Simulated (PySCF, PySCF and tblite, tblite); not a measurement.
# o-toluenethiol (C₇H₈S): a path driven as rotation about a bond, and NMR exchange

How fast is rotation about a bond in o-toluenethiol (C₇H₈S) (`Cc1ccccc1S`), and when do the exchanging lines merge?

Computed with tblite 0.8.0 (tight binding) and PySCF 2.14.0 (DFT, with response routines of our own); each step states its level. Atoms count from 0 throughout.

## 1. The molecule as given

16 atoms, charge 0, multiplicity 1; geometry from: force field or distance geometry start.

Bonds of the start (Å): C0–C1 1.49, C0–H10 1.09, C0–H8 1.10, C0–H9 1.09, C1–C2 1.42, C1–C6 1.41, C2–C3 1.38, C2–H11 1.08, C3–C4 1.40, C3–H12 1.10, C4–C5 1.40, C4–H13 1.08, C5–C6 1.41, C5–H14 1.08, C6–S7 1.78, S7–H15 1.35.

## 2. GFN2-xTB relaxation, start minimum

What the job is given:

```
{"job": {"xc": "GFN2-xTB", "basis": "xTB", "kind": "relax"}, "charge": 0, "multiplicity": 1}
C     -1.079600     2.193700    -2.099800
C     -0.921100     1.105200    -1.092000
C      0.006400     1.283700    -0.027100
C      0.191600     0.304900     0.924600
C     -0.521600    -0.896200     0.866000
C     -1.436300    -1.096000    -0.181500
C     -1.638900    -0.101900    -1.153500
S     -2.816100    -0.435000    -2.444000
H     -2.116000     2.556300    -2.098800
H     -0.446900     3.052500    -1.873300
H     -0.823900     1.836000    -3.099600
H      0.563800     2.207900     0.045500
H      0.898900     0.458400     1.749300
H     -0.362100    -1.670100     1.602200
H     -1.976200    -2.028700    -0.222300
H     -3.813800    -0.850100    -1.629500
```

Started as:

```
> OMP_NUM_THREADS=1 python ens_run.py task.json out
```

One launch serves the whole session.

What it wrote:

```text
step      E/eV     max force
  0    -606.67911    1.207
  1    -606.72915    0.540
  2    -606.74495    0.338
  3    -606.75708    0.372
  4    -606.76209    0.311
  5    -606.76865    0.200
  6    -606.77261    0.237
  7    -606.77761    0.294
  8    -606.78219    0.244
  9    -606.78579    0.150
 10    -606.78836    0.151
 11    -606.79122    0.170
 12    -606.79513    0.236
 13    -606.79977    0.234
 14    -606.80411    0.170
 15    -606.80786    0.144
 16    -606.81148    0.214
 17    -606.81595    0.228
 18    -606.82005    0.190
 19    -606.82253    0.177
 20    -606.82442    0.196
 21    -606.82689    0.137
 22    -606.83072    0.108
 23    -606.83417    0.107
 24    -606.83690    0.138
 25    -606.83883    0.129
 26    -606.84233    0.155
 27    -606.84546    0.182
 28    -606.84834    0.144
 29    -606.85064    0.106
 30    -606.85234    0.132
 31    -606.85394    0.079
 32    -606.85489    0.061
 33    -606.85544    0.065
 34    -606.85591    0.069
 35    -606.85671    0.060
 36    -606.85729    0.061
 37    -606.85766    0.047
 38    -606.85790    0.045
 39    -606.85821    0.050
 40    -606.85859    0.046
 41    -606.85898    0.049
 42    -606.85930    0.051
 43    -606.85954    0.046
 44    -606.85977    0.037
 45    -606.86000    0.040
 46    -606.86020    0.044
 47    -606.86037    0.040
 48    -606.86052    0.030
 49    -606.86066    0.027
 50    -606.86077    0.023
 51    -606.86088    0.031
 52    -606.86098    0.035
 53    -606.86110    0.030
 54    -606.86119    0.022
 55    -606.86124    0.019
 56    -606.86127    0.012
 57    -606.86130    0.011
 58    -606.86132    0.010
 59    -606.86134    0.014
 60    -606.86136    0.017
 61    -606.86138    0.015
 62    -606.86141    0.013
 63    -606.86144    0.010
 64    -606.86146    0.011
 65    -606.86148    0.013
 66    -606.86150    0.011
 67    -606.86151    0.007
 68    -606.86152    0.006
 69    -606.86152    0.006
 70    -606.86153    0.006
 71    -606.86154    0.008
 72    -606.86155    0.008
 73    -606.86156    0.008
 74    -606.86156    0.008
 75    -606.86157    0.009
 76    -606.86159    0.011
 77    -606.86161    0.012
 78    -606.86164    0.010
 79    -606.86165    0.012
 80    -606.86166    0.013
 81    -606.86168    0.012
 82    -606.86170    0.010
 83    -606.86172    0.012
 84    -606.86173    0.013
 85    -606.86176    0.014
 86    -606.86178    0.017
 87    -606.86182    0.016
 88    -606.86186    0.012
 89    -606.86189    0.012
 90    -606.86191    0.011
 91    -606.86192    0.011
 92    -606.86193    0.009
 93    -606.86193    0.007
 94    -606.86194    0.006
 95    -606.86195    0.005
 96    -606.86195    0.003
 97    -606.86195    0.003
 98    -606.86195    0.004
 99    -606.86195    0.004
100    -606.86196    0.004
101    -606.86196    0.002
```

Gain 0.183 eV; displacement 0.23 Å root mean square.

## 3. Relaxed scan, rotation

What the job is given:

```
{"job": {"xc": "GFN2-xTB", "basis": "xTB", "coordinate": [["t", [5, 6, 7, 15], 0.5], ["t", [1, 6, 7, 15], 0.5]], "kind": "drive"}, "charge": 0, "multiplicity": 1}
C     -1.105807     2.206306    -2.075250
C     -0.909567     1.143435    -1.042077
C      0.048482     1.262817    -0.047191
C      0.222840     0.273430     0.905687
C     -0.568882    -0.860572     0.872780
C     -1.531194    -1.002754    -0.110231
C     -1.700514    -0.007625    -1.060978
S     -2.926244    -0.163278    -2.331579
H     -2.126678     2.586971    -2.034556
H     -0.415324     3.031419    -1.923225
H     -0.951761     1.794471    -3.072974
H      0.667531     2.147945    -0.020834
H      0.975136     0.388114     1.671349
H     -0.441772    -1.638305     1.610712
H     -2.150385    -1.888676    -0.136968
H     -3.377608    -1.353187    -1.938326
```

What it wrote:

```text
point  coordinate     E/eV
  0    104.700     -606.85025
  1    119.600     -606.82133
  2    134.600     -606.78308
  3    149.700     -606.74762
  4    164.800     -606.72428
  5    180.000     -606.71886
  6    195.100     -606.73204
  7    210.200     -606.75761
  8    225.100     -606.78338
  9    240.000     -606.79649
 10    254.900     -606.79963
 11    269.900     -606.79936
```

The highest point is number 5, 3.0 kcal/mol above the first.

## 4. Nudged elastic band, leg 1

Changed since step 3:

```diff
@@ -1,2 +1,2 @@
-{"job": {"xc": "GFN2-xTB", "basis": "xTB", "coordinate": [["t", [5, 6, 7, 15], 0.5], ["t", [1, 6, 7, 15], 0.5]], "kind": "drive"}, "charge": 0, "multiplicity": 1}
+{"job": {"xc": "GFN2-xTB", "basis": "xTB", "kind": "neb"}, "charge": 0, "multiplicity": 1}
 C     -1.105807     2.206306    -2.075250
```

What it wrote:

```text
image   E - E0 / eV
  0       0.0000
  1       0.0538
  2       0.1353
  3       0.1314
  4       0.0789
  5       0.0625
  6       0.0614
```

The highest point is number 2, 3.1 kcal/mol above the first.

## 5. Saddle search, leg 1

What the job is given:

```
{"job": {"xc": "GFN2-xTB", "basis": "xTB", "kind": "saddle"}, "charge": 0, "multiplicity": 1}
C     -0.113468     1.633958    -1.425000
C      0.112564     0.577406    -0.391678
C      0.998009     0.780497     0.659550
C      1.207053    -0.193018     1.619945
C      0.526667    -1.395837     1.548465
C     -0.360431    -1.620072     0.511006
C     -0.565396    -0.638063    -0.442852
S     -1.695113    -0.962761    -1.805036
H     -1.153493     1.959783    -1.409353
H      0.526641     2.492987    -1.243578
H      0.091882     1.242365    -2.419972
H      1.529148     1.719207     0.721151
H      1.905873    -0.011159     2.423097
H      0.689715    -2.160843     2.293128
H     -0.893974    -2.556806     0.438155
H     -2.805678    -0.867644    -1.077029
```

What it wrote:

```text
step      E/eV     max force
  0    -606.72671   0.0591
  1    -606.72158   0.1250
  2    -606.72483   0.0660
  3    -606.72284   0.0409
  4    -606.72056   0.0775
  5    -606.72176   0.0318
  6    -606.72071   0.0270
  7    -606.71955   0.0504
  8    -606.71889   0.0694
  9    -606.71881   0.0571
 10    -606.71887   0.0073
 11    -606.71888   0.0000
lowest wavenumbers (cm-1): -213.6 92.4 137.0 223.5 226.7 348.5
```

Point group C1; 1 imaginary mode, 214i cm⁻¹, carried by H15. Steps downhill from it reached both ends.

## 6. Shieldings, start: PBE0/pcSseg-1

What the job is given:

```
{"job": {"kind": "nmr", "xc": "PBE0", "basis": "pcSseg-1", "pop": false}, "charge": 0, "multiplicity": 1}
C     -1.105807     2.206306    -2.075250
C     -0.909567     1.143435    -1.042077
C      0.048482     1.262817    -0.047191
C      0.222840     0.273430     0.905687
C     -0.568882    -0.860572     0.872780
C     -1.531194    -1.002754    -0.110231
C     -1.700514    -0.007625    -1.060978
S     -2.926244    -0.163278    -2.331579
H     -2.126678     2.586971    -2.034556
H     -0.415324     3.031419    -1.923225
H     -0.951761     1.794471    -3.072974
H      0.667531     2.147945    -0.020834
H      0.975136     0.388114     1.671349
H     -0.441772    -1.638305     1.610712
H     -2.150385    -1.888676    -0.136968
H     -3.377608    -1.353187    -1.938326
```

What it wrote:

```text
coarse grid: 14192 points
cycle   1  E = -669.1440413268  dE =  1.339e+00  |g| = 3.791e-01  |ddm| = 4.021e+00
cycle   2  E = -669.1413354003  dE =  2.706e-03  |g| = 4.056e-01  |ddm| = 9.740e-01
cycle   3  E = -669.1849080133  dE = -4.357e-02  |g| = 6.565e-02  |ddm| = 4.763e-01
cycle   4  E = -669.1857707521  dE = -8.627e-04  |g| = 3.895e-02  |ddm| = 1.170e-01
cycle   5  E = -669.1861666056  dE = -3.959e-04  |g| = 9.751e-03  |ddm| = 5.149e-02
cycle   6  E = -669.1861914619  dE = -2.486e-05  |g| = 2.147e-03  |ddm| = 1.541e-02
cycle   7  E = -669.1861923555  dE = -8.936e-07  |g| = 6.653e-04  |ddm| = 2.398e-03
final grid: 133184 points
cycle   8  E = -669.2354728248  dE = -3.020e-05  |g| = 8.587e-03  |ddm| = 5.186e-02
cycle   9  E = -669.2354637745  dE =  9.050e-06  |g| = 1.030e-02  |ddm| = 2.253e-02
cycle  10  E = -669.2354924846  dE = -2.871e-05  |g| = 7.916e-04  |ddm| = 1.343e-02
cycle  11  E = -669.2354926232  dE = -1.386e-07  |g| = 3.034e-04  |ddm| = 1.117e-03
cycle  12  E = -669.2354926463  dE = -2.309e-08  |g| = 9.874e-05  |ddm| = 4.267e-04
cycle  13  E = -669.2354926490  dE = -2.636e-09  |g| = 2.300e-05  |ddm| = 1.260e-04
cycle  14  E = -669.2354926491  dE = -1.253e-10  |g| = 6.460e-06  |ddm| = 2.843e-05
converged SCF energy = -669.2354926491

GIAO shielding tensors (ppm)
atom      isotropic    diamagn.    paramagn.     s11        s22        s33       span
  0 C      163.975     244.206     -80.231    147.428    158.497    185.999     38.571
  1 C       48.503     259.671    -211.168    -49.975     21.414    174.069    224.044
  2 C       52.009     254.187    -202.178    -52.360     48.971    159.416    211.776
  3 C       57.102     254.631    -197.529    -50.401     45.370    176.336    226.736
  4 C       54.963     254.857    -199.893    -53.506     43.243    175.153    228.658
  5 C       54.360     254.758    -200.398    -46.435     61.104    148.412    194.846
  6 C       44.773     263.862    -219.088    -46.550     35.097    145.773    192.323
  7 S      514.721    1054.369    -539.648    359.523    402.634    782.007    422.484
  8 H       29.334      26.664       2.669     24.330     29.017     34.654     10.323
  9 H       29.471      28.315       1.156     24.076     28.576     35.763     11.687
 10 H       29.331      27.610       1.722     24.323     29.027     34.643     10.320
 11 H       24.331      33.622      -9.291     20.554     24.020     28.418      7.864
 12 H       24.485      32.493      -8.007     21.140     25.397     26.918      5.778
 13 H       24.445      32.032      -7.587     21.037     25.208     27.091      6.054
 14 H       24.439      33.859      -9.421     19.843     23.921     29.553      9.711
 15 H       28.144      29.188      -1.044     20.992     27.021     36.420     15.428
```

Run time: 18 s. Hardware: 1 thread of Intel Xeon 6975P-C, shared host; peak memory 0.84 GiB.

This run: HOMO -6.33 eV, LUMO -0.23 eV; dipole 0.75 D.

[end of part 1 of 2]
